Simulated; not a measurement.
This script for a ladder of methods at one geometry of CH8AlBSi, SMILES [CH3][AlH][BH][SiH3] with the program's Python interface holds a mistake.

`methods_ch8albsi.py`
```python
"""CH8AlBSi at several levels of theory."""

import dft
from ase import Atoms

atoms = Atoms(["C", "Al", "B", "Si", "H", "H", "H", "H", "H", "H", "H", "H"], positions=[
    (-1.5294, 0.6269, -1.189),
    (-1.4005, -0.1905, 0.5844),
    (0.4469, -0.6564, 1.2853),
    (2.1126, -0.2448, 0.2156),
    (-2.6485, 0.8436, -1.437),
    (-1.0324, 1.6535, -1.2021),
    (-1.1202, 0.0065, -1.9712),
    (-2.656, -0.4929, 1.4509),
    (0.6089, -1.1512, 2.3989),
    (2.0941, 1.193, -0.0113),
    (1.9297, -0.972, -1.0397),
    (3.2719, -0.6709, 0.9491),
])
system = dft.Crystal.molecule_from_ase(atoms)

calc = system.calculation().basis(gaussian="cc-pVDZ").stress()

methods = ["mp2", "ccsd", "ccsd_t"]
reports = [calc.correlation(m).run().report for m in methods]
print(f"Hartree-Fock reference {reports[0]['reference_energy_ev'] / 27.211386246:.6f} Ha")
best = reports[-1]["free_energy_ev"] - reports[-1]["reference_energy_ev"]
for method, each in zip(methods, reports):
    gained = each["free_energy_ev"] - each["reference_energy_ev"]
    print(f"{method:8s} total {each['free_energy_ev'] / 27.211386246:.6f} Ha  correlation {gained:9.4f} eV  ({100 * gained / best:.1f} % of the last)")
```

```console
$ python methods_ch8albsi.py
Traceback (most recent call last):
  File "methods_ch8albsi.py", line 25, in <module>
    reports = [calc.correlation(m).run().report for m in methods]
               ~~~~~~~~~~~~~~~~~~~~~~~^^
  ...
dft.RefusalError: invalid value for `basis.gaussian`: such a run doesn't read output.stress; remove what it names
```
(Library frames cut from the traceback.)

Find the fault and give the corrected script.

The fault: a molecule has no stress. Mended:

```diff
--- before
+++ after
@@ -21,3 +21,3 @@
 
-calc = system.calculation().basis(gaussian="cc-pVDZ").stress()
+calc = system.calculation().basis(gaussian="cc-pVDZ")
```

After the fix:

```console
$ python methods_ch8albsi.py
Hartree-Fock reference -597.985252 Ha
mp2      total -598.380590 Ha  correlation  -10.7577 eV  (82.2 % of the last)
ccsd     total -598.453843 Ha  correlation  -12.7510 eV  (97.5 % of the last)
ccsd_t   total -598.466075 Ha  correlation  -13.0839 eV  (100.0 % of the last)
```

Caveats:
- Total energies depend on the basis set; only differences at equal settings carry meaning.
- The geometry is a force-field or estimated start, not a minimum of this method, and the basis set is short of its limit. A lower total doesn't mark the better method: functionals have no common bound, and MP2 and coupled cluster aren't variational.
- Inner cores stay frozen, so this is valence correlation.
- For Al to Cl the sets with a tight d function, cc-pV(X+d)Z, are usual.
- Timing: 15 s on 1 thread of Intel(R) Xeon(R) 6975P-C (Granite Rapids) (shared host), peak memory 0.48 GiB.

(Lines on the test bed's own set-up are left out of the output.)
